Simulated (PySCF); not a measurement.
# C₆H₄F₃+: runs on many settings, part 2 of 2

PySCF 2.14.0. Atoms count from 0. Earlier steps stand in the parts before.

## 5. Indirect couplings: B97-2/ANO-RCC-VDZP

The job: settings as JSON, then the geometry in Å.

```
{"job": {"kind": "j", "xc": "B97-2", "basis": "ANO-RCC-VDZP", "grid": 4, "scf": {"guess": "huckel"}}, "charge": 1, "multiplicity": 1}
C      2.385565     0.412626    -0.087943
C      1.123539    -0.090348    -0.532068
C      0.356807    -0.863195    -1.373927
C     -0.282020    -0.127702    -0.386418
C     -1.431564     0.296054     0.288087
F     -1.267119     1.142410     1.306277
C     -2.692696    -0.109207    -0.042062
F     -3.768584     0.263915     0.557174
F     -2.912774    -0.932394    -1.023870
H      2.281372     1.177778     0.679225
H      2.958718     0.790843    -0.939387
H      2.982571    -0.416759     0.307394
H      0.261798    -1.543535    -2.191180
```

Level: B97-2/ANO-RCC-VDZP indirect spin-spin coupling, non-relativistic, gas phase.

The program printed:

```text
final grid: 320992 points
cycle   1  E = -518.9178688996  dE =  7.321e+00  |g| = 6.634e+00  |ddm| = 7.785e+00
cycle   2  E = -494.7634882081  dE =  2.415e+01  |g| = 1.052e+01  |ddm| = 1.706e+01
cycle   3  E = -523.4684032241  dE = -2.870e+01  |g| = 4.064e+00  |ddm| = 1.641e+01
cycle   4  E = -509.4705212610  dE =  1.400e+01  |g| = 7.597e+00  |ddm| = 1.140e+01
cycle   5  E = -528.9711376891  dE = -1.950e+01  |g| = 2.049e+00  |ddm| = 9.867e+00
cycle   6  E = -530.0157691841  dE = -1.045e+00  |g| = 7.599e-01  |ddm| = 2.113e+00
cycle   7  E = -530.0684355795  dE = -5.267e-02  |g| = 6.842e-01  |ddm| = 1.518e+00
cycle   8  E = -530.1799410190  dE = -1.115e-01  |g| = 1.159e-01  |ddm| = 7.807e-01
cycle   9  E = -530.1830218356  dE = -3.081e-03  |g| = 4.518e-02  |ddm| = 1.455e-01
cycle  10  E = -530.1835040898  dE = -4.823e-04  |g| = 1.409e-02  |ddm| = 4.719e-02
cycle  11  E = -530.1835456320  dE = -4.154e-05  |g| = 4.125e-03  |ddm| = 1.571e-02
cycle  12  E = -530.1835489461  dE = -3.314e-06  |g| = 2.039e-03  |ddm| = 5.450e-03
cycle  13  E = -530.1835499327  dE = -9.866e-07  |g| = 4.191e-04  |ddm| = 1.769e-03
cycle  14  E = -530.1835499741  dE = -4.136e-08  |g| = 1.754e-04  |ddm| = 5.534e-04
cycle  15  E = -530.1835499797  dE = -5.670e-09  |g| = 8.420e-05  |ddm| = 1.788e-04
cycle  16  E = -530.1835499810  dE = -1.301e-09  |g| = 3.374e-05  |ddm| = 1.001e-04
cycle  17  E = -530.1835499813  dE = -2.400e-10  |g| = 4.822e-06  |ddm| = 3.081e-05
converged SCF energy = -530.1835499813

Indirect spin-spin couplings (Hz)
  i      j    bonds     total        FC       PSO       DSO        SD
  0 C    5 F    4      1.378     1.325     0.269    -0.015    -0.201
  0 C    9 H    1    103.649   102.180     0.875     0.594         -
  0 C   10 H    1     86.699    85.078     1.028     0.593         -
  0 C   11 H    1     82.508    80.827     1.080     0.602         -
  0 C   12 H    3     -0.068     0.140     0.170    -0.377         -
  1 C    5 F    3      3.354     1.851     1.708    -0.024    -0.180
  1 C    7 F    4      9.064     2.305     3.997    -0.269     3.031
  1 C    8 F    4      0.372     0.657    -1.368    -0.190     1.272
  1 C    9 H    2     -7.819    -7.225    -0.453    -0.141         -
  1 C   10 H    2     -5.401    -5.121    -0.170    -0.109         -
  1 C   11 H    2     -6.023    -5.895    -0.040    -0.087         -
  1 C   12 H    2      5.410     5.960     0.185    -0.735         -
  2 C    5 F    3      2.260     5.339    -2.050    -0.346    -0.683
  2 C    7 F    4      5.043     1.731     0.327    -0.271     3.256
  2 C    8 F    4     10.414     4.649     2.081     0.131     3.553
  2 C    9 H    3     12.740    13.068     0.164    -0.492         -
  2 C   10 H    3      4.027     4.215     0.021    -0.208         -
  2 C   11 H    3      3.620     3.749     0.113    -0.242         -
  2 C   12 H    1    266.025   266.971    -1.645     0.699         -
  3 C    5 F    2     31.219    37.592    -6.258     0.037    -0.152
  3 C    7 F    3     13.279     2.126     6.767    -0.303     4.689
  3 C    8 F    3     -4.022    -4.107    -2.192     0.171     2.106
  3 C    9 H    3      6.979     7.212    -0.191    -0.042         -
  3 C   10 H    3      6.497     6.684     0.152    -0.339         -
  3 C   11 H    3      3.653     3.774     0.169    -0.290         -
  3 C   12 H    2      1.166     1.763     0.029    -0.626         -
  4 C    5 F    1   -174.243  -180.254    -0.765     1.088     5.688
  4 C    7 F    2     14.055    26.614   -20.588    -0.073     8.102
  4 C    8 F    2     55.516    57.473   -10.759    -0.001     8.802
  4 C    9 H    4      0.644     0.683    -0.074     0.035         -
  4 C   10 H    4     -0.766    -0.694     0.115    -0.187         -
  4 C   11 H    4     -0.946    -0.876     0.084    -0.154         -
  4 C   12 H    3     -1.207    -0.973    -0.009    -0.224         -
  5 F    6 C    2     41.966    43.573   -11.699     0.092    10.000
  5 F    7 F    3     63.034    21.440     8.350    -0.046    33.290
  5 F    8 F    3   -111.909    11.003  -143.942    -1.642    22.672
  5 F    9 H    5      0.258    -0.034    -0.492     0.666     0.119
  5 F   10 H    5     -0.288    -0.237     0.607    -0.625    -0.033
  5 F   11 H    5     -0.559    -0.562     0.534    -0.473    -0.059
  5 F   12 H    4      3.968     4.383     0.609    -1.378     0.354
  6 C    7 F    1   -234.306  -155.855   -68.595     1.156   -11.012
  6 C    8 F    1   -231.838  -165.080   -58.717     1.176    -9.217
  6 C    9 H    5      0.415     0.401     0.116    -0.102         -
  6 C   10 H    5      1.004     1.043     0.121    -0.159         -
  6 C   11 H    5      1.166     1.199     0.114    -0.147         -
  7 F    8 F    2    -48.727   159.128  -206.383    -1.009    -0.464
  7 F    9 H    6      0.443     0.471     0.604    -0.538    -0.094
  7 F   10 H    6      1.477     1.768     0.527    -0.734    -0.085
  7 F   11 H    6      1.942     2.182     0.515    -0.701    -0.054
  7 F   12 H    5     -0.891    -0.413     0.578    -0.998    -0.058
  8 F    9 H    6     -0.560    -0.189     0.426    -0.646    -0.152
  8 F   10 H    6      0.783     0.991     0.472    -0.588    -0.093
  8 F   11 H    6      1.250     1.422     0.477    -0.582    -0.067
  8 F   12 H    5     -0.600    -1.114     0.019     0.464     0.031
  9 H   10 H    2    -14.781   -14.218     2.402    -2.965         -
  9 H   11 H    2    -18.503   -18.004     2.318    -2.818         -
  9 H   12 H    4      0.484     1.017     1.266    -1.799         -
 10 H   11 H    2    -26.581   -26.236     2.126    -2.470         -
 10 H   12 H    4     -0.743    -0.538     0.632    -0.837         -
 11 H   12 H    4     -1.811    -1.571     0.737    -0.977         -
```


This basis has no tight s functions, so the Fermi-contact terms are rough.

A choice of the couplings up to four bonds, sorted by the number of bonds, with means over like pairs; isotopes 13C, 19F, 1H:

| pair | bonds | J (Hz) | Fermi contact (Hz) | dihedral (°) |
| --- | --- | --- | --- | --- |
| C2–H12 | 1 | 266.0 | 267.0 | – |
| C6–F7 | 1 | -234.3 | -155.9 | – |
| C6–F8 | 1 | -231.8 | -165.1 | – |
| C4–F5 | 1 | -174.2 | -180.3 | – |
| C0–H9 | 1 | 91.0 | 89.4 | – |
| C4–F8 | 2 | 55.5 | 57.5 | – |
| F7–F8 | 2 | -48.7 | 159.1 | – |
| F5–C6 | 2 | 42.0 | 43.6 | – |
| C3–F5 | 2 | 31.2 | 37.6 | – |
| H9–H10 | 2 | -20.0 | -19.5 | – |
| C4–F7 | 2 | 14.1 | 26.6 | – |
| C1–H9 | 2 | -6.4 | -6.1 | – |
| C1–H12 | 2 | 5.4 | 6.0 | – |
| C3–H12 | 2 | 1.2 | 1.8 | – |
| F5–F8 | 3 | -111.9 | 11.0 | -180 |
| F5–F7 | 3 | 63.0 | 21.4 | 0 |
| C3–F7 | 3 | 13.3 | 2.1 | -180 |
| C2–H9 | 3 | 6.8 | 7.0 | – |
| C3–H9 | 3 | 5.7 | 5.9 | – |
| C3–F8 | 3 | -4.0 | -4.1 | 0 |
| C1–F5 | 3 | 3.4 | 1.9 | 0 |
| C2–F5 | 3 | 2.3 | 5.3 | 180 |
| C4–H12 | 3 | -1.2 | -1.0 | 0 |
| C2–F8 | 4 | 10.4 | 4.6 | – |
| C1–F7 | 4 | 9.1 | 2.3 | – |
| C2–F7 | 4 | 5.0 | 1.7 | – |
| F5–H12 | 4 | 4.0 | 4.4 | – |
| C0–F5 | 4 | 1.4 | 1.3 | – |

The spin-dipole term was solved for some atoms only; pairs without it lack that part.

The response was solved for the nuclei of F, H alone, so couplings that need other nuclei can be missing.

Joined with the shifts from before (HSE06/def2-SVP, unscaled), the couplings predict the line list below for 400 MHz.

¹H NMR δ 9.29 (d, J = 4.0 Hz, 1H), 3.50 (d, J = 1.3 Hz, 3H).

## 6. Shielding tensors: PBE/6-31G*

Settings changed since step 5:

```diff
@@ -1,2 +1,2 @@
-{"job": {"kind": "j", "xc": "B97-2", "basis": "ANO-RCC-VDZP", "grid": 4, "scf": {"guess": "huckel"}}, "charge": 1, "multiplicity": 1}
+{"job": {"kind": "nmr", "xc": "PBE", "basis": "6-31G*", "pop": false, "grid": 3, "scf": {"guess": "vsap"}}, "charge": 1, "multiplicity": 1}
 C      2.385565     0.412626    -0.087943
```

Level: GIAO PBE/6-31G* NMR shielding, non-relativistic, gas phase.

The program printed:

```text
final grid: 166728 points
cycle   1  E = -528.3394712533  dE =  6.815e-01  |g| = 2.092e+00  |ddm| = 3.802e+00
cycle   2  E = -508.8497686820  dE =  1.949e+01  |g| = 8.249e+00  |ddm| = 1.282e+01
cycle   3  E = -529.0681503365  dE = -2.022e+01  |g| = 1.483e+00  |ddm| = 1.177e+01
cycle   4  E = -529.3957771954  dE = -3.276e-01  |g| = 9.468e-01  |ddm| = 2.315e+00
cycle   5  E = -529.5984810800  dE = -2.027e-01  |g| = 2.422e-01  |ddm| = 1.125e+00
cycle   6  E = -529.6082206983  dE = -9.740e-03  |g| = 1.295e-01  |ddm| = 3.542e-01
cycle   7  E = -529.6123418236  dE = -4.121e-03  |g| = 5.500e-02  |ddm| = 1.776e-01
cycle   8  E = -529.6130552009  dE = -7.134e-04  |g| = 1.056e-02  |ddm| = 5.461e-02
cycle   9  E = -529.6130787647  dE = -2.356e-05  |g| = 4.523e-03  |ddm| = 1.452e-02
cycle  10  E = -529.6130826531  dE = -3.888e-06  |g| = 1.773e-03  |ddm| = 5.824e-03
cycle  11  E = -529.6130833189  dE = -6.658e-07  |g| = 2.691e-04  |ddm| = 1.800e-03
cycle  12  E = -529.6130833241  dE = -5.232e-09  |g| = 1.810e-04  |ddm| = 3.786e-04
cycle  13  E = -529.6130833312  dE = -7.065e-09  |g| = 8.435e-05  |ddm| = 2.756e-04
cycle  14  E = -529.6130833329  dE = -1.723e-09  |g| = 2.041e-05  |ddm| = 9.065e-05
cycle  15  E = -529.6130833330  dE = -3.570e-11  |g| = 1.206e-05  |ddm| = 2.928e-05
converged SCF energy = -529.6130833330

GIAO shielding tensors (ppm)
atom      isotropic    diamagn.    paramagn.     s11        s22        s33       span
  0 C      180.057     256.141     -76.083    159.607    188.705    191.861     32.254
  1 C       30.012     253.269    -223.256    -94.858     -7.870    192.765    287.623
  2 C       52.535     266.318    -213.782    -46.338      9.186    194.757    241.096
  3 C       46.564     256.972    -210.407    -58.850     -0.186    198.729    257.579
  4 C       73.431     253.434    -180.003     49.006     73.135     98.152     49.146
  5 F      351.862     471.404    -119.542    305.038    344.479    406.070    101.032
  6 C       29.918     253.020    -223.102    -20.013     41.456     68.310     88.324
  7 F      193.806     464.510    -270.704     89.497    181.888    310.035    220.538
  8 F      207.531     474.494    -266.963    119.761    218.265    284.567    164.806
  9 H       28.721      30.389      -1.669     23.879     28.594     33.689      9.810
 10 H       28.904      26.831       2.073     24.872     27.058     34.782      9.909
 11 H       29.035      27.642       1.392     25.373     26.674     35.057      9.684
 12 H       23.373      28.945      -5.572     21.196     23.731     25.193      3.997
```

Run time: 28 s. Hardware: 1 thread of Arm Neoverse V1, shared host; peak memory 0.64 GiB.

Key values: δ C6 162.4, C1 162.3, C3 145.8, C2 139.8, H12 8.94, H9 3.42 ppm (means over like atoms).

## 7. Run by run: NMR shifts

Shifts (ppm) of some atoms, chosen among heavy atoms and hydrogens apart, means over like atoms, with basis size and wall time:

| run | C1 | C3 | H12 | H9 | F7 | F8 | F5 | functions | time |
| --- | --- | --- | --- | --- | --- | --- | --- | --- | --- |
| HSE06/def2-SVP | 171.6 | 156.0 | 9.29 | 3.50 | -9.8 | -25.7 | -169.3 | 146 | 42 s |
| PBE/6-31G* | 162.3 | 145.8 | 8.94 | 3.42 | -35.8 | -49.5 | -193.9 | 134 | 28 s |

## 8. What came out

This closing draws on all 2 parts.

| quantity | value |
| --- | --- |
| ¹³C shifts against TMS (HSE06/def2-SVP) | 171.6, 170.9, 156.0, 147.1, 123.3, 10.7 ppm |
| ¹H shifts against TMS (HSE06/def2-SVP, means over atoms taken as alike) | 9.29, 3.50 ppm |
| ¹⁹F shifts against CFCl3 (HSE06/def2-SVP) | -9.8, -25.7, -169.3 ppm |
| lowest singlet (PBE0/3-21G) | 5.05 eV (246 nm), f = 0.342 |
| lowest triplet | 2.93 eV |
| largest coupling of the table (B97-2/ANO-RCC-VDZP) | ¹J(C,H) C2–H12, 266.0 Hz |
| range of the shift of F7 | -35.8 to -9.8 ppm |
| property runs in this session | 5, of which 0 failed and 1 gave unsound results |

Single values in the summary come from the first run of each kind that ended normally (PBE0/3-21G; HSE06/def2-SVP; B97-2/ANO-RCC-VDZP), which need not be the best level. At HSE06/def2-SVP: Shielding is most anisotropic at C1 (span 310 ppm, paramagnetic term -236 ppm). At HSE06/def2-SVP, counted by nearest atom on the grid, the HOMO lies on C4 32 %; C6 18 %, the LUMO on C3, C6 about 29 % each; C2 14 %. The first singlet state (HOMO→LUMO 0.82, HOMO→LUMO+1 0.16) lies at 5.05 eV and is bright. The lowest triplet lies 2.12 eV below the lowest singlet (triplets in Tamm-Dancoff, singlets in full TDDFT). Of the pairs tabulated at B97-2/ANO-RCC-VDZP, C2–H12 couples most strongly (266.0 Hz; Fermi contact 267.0 Hz). Couplings across rotatable bonds belong to this one conformer; where others are populated, the observed values are averages. Density functionals describe couplings to fluorine poorly, F–F couplings above all, so those rows are rough. In ppm, F7 moves most: its shift spreads over 26.0 ppm, from -35.8 (PBE/6-31G*) to -9.8 (HSE06/def2-SVP). Couplings from bases without tight functions are rough.
